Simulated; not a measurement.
# YbClO (R-3m): energies of magnetic orders

The task here is to estimate one member of a computed series from the others.

Method: DFT PBE, scalar-relativistic, plane waves, PAW.

The runs add the D3(BJ) dispersion term to the functional named.

## The structure to begin with

The structure is trigonal, space group R-3m (No. 166). The conventional cell has a = 3.741 Å, b = 3.741 Å, c = 27.412 Å, α = 90.00°, β = 90.00°, γ = 120.00°. Yb (site symmetry 3m) is surrounded by 4 O at 2.24 to 2.26 Å and 3 Cl at 2.75 Å. Cl (site symmetry 3m) is surrounded by 3 Yb at 2.75 Å. O (site symmetry 3m) has 4 Yb at 2.24 to 2.26 Å as nearest neighbours.

Structure file:

```xyz
6
Lattice="1.8705 1.0799 9.1374 -1.8705 1.0799 9.1374 0.0000 -2.1599 9.1374" Properties=species:S:1:pos:R:3 pbc="T T T"
Yb    0.0000    0.0000   10.5567
Yb    0.0000    0.0000   16.8554
Cl    0.0000    0.0000    3.1247
Cl    0.0000    0.0000   24.2874
O     0.0000    0.0000    8.2987
O     0.0000    0.0000   19.1134
```

An earlier run at PBE left this cell at 18.458 Å³/atom and 0.00 GPa (10×10×10 mesh).

The first run:

input.yaml

```yaml
crystal:
  lattice:
    - [1.8705148208, -1.0799422353, 18.274753521]
    - [0.0, 2.1598844706, 18.274753521]
    - [-1.8705148208, -1.0799422353, 18.274753521]
  atoms:
    - { symbol: Yb, position: [0.1925552489, 0.1925552489, 0.1925552489], spin: 1.0 }
    - { symbol: Yb, position: [0.3074447511, 0.3074447511, 0.3074447511], spin: 1.0 }
    - { symbol: Cl, position: [0.0569945348, 0.0569945348, 0.0569945348] }
    - { symbol: Cl, position: [0.4430054651, 0.4430054651, 0.4430054651] }
    - { symbol: O, position: [0.1513698168, 0.1513698168, 0.1513698168] }
    - { symbol: O, position: [0.3486301832, 0.3486301832, 0.3486301832] }
    - { symbol: Yb, position: [0.6925552489, 0.6925552489, 0.6925552489], spin: 1.0 }
    - { symbol: Yb, position: [0.8074447511, 0.8074447511, 0.8074447511], spin: 1.0 }
    - { symbol: Cl, position: [0.5569945349, 0.5569945348, 0.5569945349] }
    - { symbol: Cl, position: [0.9430054652, 0.9430054652, 0.9430054652] }
    - { symbol: O, position: [0.6513698168, 0.6513698168, 0.6513698168] }
    - { symbol: O, position: [0.8486301832, 0.8486301832, 0.8486301832] }
basis:
  ecutwfc: 420
  ecutrho_ratio: 4
kpoints:
  mp_grid: { grid: [8, 8, 8] }
hamiltonian:
  xc: pbe
  dispersion: d3bj
scf:
  occupations: { method: gaussian, width: 0.05 }
  lower_state_search: "off"
output:
  forces: true
  stress: true
  eigenvalues: true
  populations: true
magnetization:
  spin_polarized: true
```

Command:

```console
> dft run input.yaml --threads 4 --pin off --max-ram 10240MiB --backend cpu --events-out ev --progress --plain --runs-dir out
```

Among the steps run: Ferromagnetic, larger cell; Antiferromagnetic, propagation vector (0, 0, 3/2); Antiferromagnetic, in the cell as typed; No spin polarisation.

One table of the session follows, with a row left open; its other results are not shown here.

```
                                                order  above the lowest (meV/atom)
                                        ferromagnetic                          0.0
antiferromagnetic, propagation vector (0, 0, 3/2) (1)                          0.4
              antiferromagnetic, in the cell as typed                            ?
antiferromagnetic, propagation vector (0, 0, 3/2) (2)                          5.6
                                 no spin polarisation                         53.8
```

Q: Estimate the row for antiferromagnetic, in the cell as typed from the others.

**Answer.** above the lowest (meV/atom): 5.4. In the column «above the lowest (meV/atom)» it lies between antiferromagnetic, propagation vector (0, 0, 3/2) (1) (0.4) and antiferromagnetic, propagation vector (0, 0, 3/2) (2) (5.6).

The first row is the run of the earlier session that started with parallel moments (-5149.2864 eV/atom). A larger cell is measured against the parallel state in that same cell where that was run, so that mesh errors cancel.

The work goes on in this order: antiferromagnetic, propagation vector (0, 0, 3/2) (1), as the task asked, though it isn't the lowest.

To keep in mind: Only these orders were tried, at zero temperature; the one found in experiment may not be among them. No U or exact exchange acts on the open f shell of Yb, so the metal found here may be the functional's error.

Wall times with 6 to 12 atoms in the input, where recorded: PBE+D3(BJ) single point (5 runs), 14 s to 2.5 min each; PBE+D3(BJ) cell relaxation (2 runs), 75 s to 6.4 min each. They ran on 4 threads of Intel Xeon Platinum 8175M (Skylake/Cascade Lake). Each time covers all that its run computed. The hosts were shared, so the times are rough. The program was a development build.
